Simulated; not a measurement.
# ZrSc7F24: the cost of one run

Method: DFT, PBE, plane-wave PAW, default files, scalar-relativistic, as far as a step names no other.

A COD entry behind a cell of this session may itself be a prediction, so a difference from it is no test against experiment.

## 1. The structure to begin with

It takes space group R-3 (No. 148, trigonal). Conventional cell: a = 10.489 Å, b = 10.489 Å, c = 14.109 Å, α = 90.00°, β = 90.00°, γ = 120.00°. Zr (site symmetry -3) is surrounded by 6 F at 1.99 Å. Around Sc (site symmetry -1) lie 6 F at 1.99 Å. Sc (site symmetry -3) has 6 F at 1.99 Å as nearest neighbours. F (site symmetry 1) is surrounded by 1 Zr at 1.99 Å and 1 Sc at 1.99 Å. F (site symmetry 1) is surrounded by 2 Sc at 1.99 Å.

As a file:

```xyz
32
Lattice="-5.2444 -3.0279 4.7031 5.2444 -3.0279 4.7031 0.0000 6.0558 4.7031" Properties=species:S:1:pos:R:3 pbc="T T T"
Zr    0.0000    0.0000    7.0546
Sc    0.0000    3.0279    2.3515
Sc    2.6222   -1.5139    2.3515
Sc   -2.6222   -1.5139    2.3515
Sc    0.0000    0.0000    0.0000
Sc    0.0000   -3.0279    4.7031
Sc   -2.6222    1.5139    4.7031
Sc    2.6222    1.5139    4.7031
F    -1.0429    1.2216    5.8788
F    -1.0429   -1.8063   10.5819
F    -3.6651   -3.3202    5.8788
F     1.5794   -3.3202    5.8788
F    -0.5365   -1.5139    5.8788
F     4.7079   -1.5139    5.8788
F     2.0857    3.0279    5.8788
F     2.0857    0.0000   10.5819
F     1.5794    0.2923    5.8788
F    -3.6651    0.2923    5.8788
F    -1.0429    1.8063   10.5819
F    -1.0429    4.8342    5.8788
F     1.0429   -1.2216    8.2304
F     1.0429    1.8063    3.5273
F     3.6651    3.3202    8.2304
F    -1.5794    3.3202    8.2304
F     0.5365    1.5139    8.2304
F    -4.7079    1.5139    8.2304
F    -2.0857   -3.0279    8.2304
F    -2.0857    0.0000    3.5273
F    -1.5794   -0.2923    8.2304
F     3.6651   -0.2923    8.2304
F     1.0429   -1.8063    3.5273
F     1.0429   -4.8342    8.2304
```

Atom 1 of the input is the impurity.

## 2. Gradients at the starting positions

input.yaml

```yaml
crystal:
  lattice:
    - [-5.2444407498, -3.0278792786, 4.70307]
    - [5.2444407498, -3.0278792786, 4.70307]
    - [0.0, 6.0557585572, 4.70307]
  atoms:
    - { symbol: Zr, position: [0.5, 0.5, 0.5] }
    - { symbol: Sc, position: [0.0, 0.0, 0.5] }
    - { symbol: Sc, position: [0.0, 0.5, 0.0] }
    - { symbol: Sc, position: [0.5, 0.0, 0.0] }
    - { symbol: Sc, position: [0.0, 0.0, 0.0] }
    - { symbol: Sc, position: [0.5, 0.5, 0.0] }
    - { symbol: Sc, position: [0.5, 0.0, 0.5] }
    - { symbol: Sc, position: [0.0, 0.5, 0.5] }
    - { symbol: F, position: [0.44885, 0.25, 0.55115] }
    - { symbol: F, position: [0.94885, 0.75, 0.55115] }
    - { symbol: F, position: [0.94885, 0.25, 0.05115] }
    - { symbol: F, position: [0.44885, 0.75, 0.05115] }
    - { symbol: F, position: [0.55115, 0.44885, 0.25] }
    - { symbol: F, position: [0.05115, 0.94885, 0.25] }
    - { symbol: F, position: [0.05115, 0.44885, 0.75] }
    - { symbol: F, position: [0.55115, 0.94885, 0.75] }
    - { symbol: F, position: [0.25, 0.55115, 0.44885] }
    - { symbol: F, position: [0.75, 0.05115, 0.44885] }
    - { symbol: F, position: [0.75, 0.55115, 0.94885] }
    - { symbol: F, position: [0.25, 0.05115, 0.94885] }
    - { symbol: F, position: [0.55115, 0.75, 0.44885] }
    - { symbol: F, position: [0.05115, 0.25, 0.44885] }
    - { symbol: F, position: [0.05115, 0.75, 0.94885] }
    - { symbol: F, position: [0.55115, 0.25, 0.94885] }
    - { symbol: F, position: [0.44885, 0.55115, 0.75] }
    - { symbol: F, position: [0.94885, 0.05115, 0.75] }
    - { symbol: F, position: [0.94885, 0.55115, 0.25] }
    - { symbol: F, position: [0.44885, 0.05115, 0.25] }
    - { symbol: F, position: [0.75, 0.44885, 0.55115] }
    - { symbol: F, position: [0.25, 0.94885, 0.55115] }
    - { symbol: F, position: [0.25, 0.44885, 0.05115] }
    - { symbol: F, position: [0.75, 0.94885, 0.05115] }
total_charge: 1
kpoints:
  mp_grid: { grid: [3, 3, 3] }
scf:
  occupations: { method: fermi_dirac, width: 0.01 }
hamiltonian:
  xc: pbe
  pseudopotentials: { kind: paw }
output:
  forces: true
  stress: true
  populations: true
  efg:
    quadrupole_moments_barn: { Zr: -0.176, Sc: -0.22 }
    contact_densities: true
```

Run with:

```sh
$ dft run input.yaml --threads 1 --pin off --max-ram 3072MiB --backend cpu --events-out ev --progress --plain --runs-dir out
```

**Question.** How long does this run take on 1 thread of Intel Xeon at 2.50GHz (Skylake/Cascade Lake), shared host, and how much memory does it need?

About 81 s, with a peak of 1 GiB.
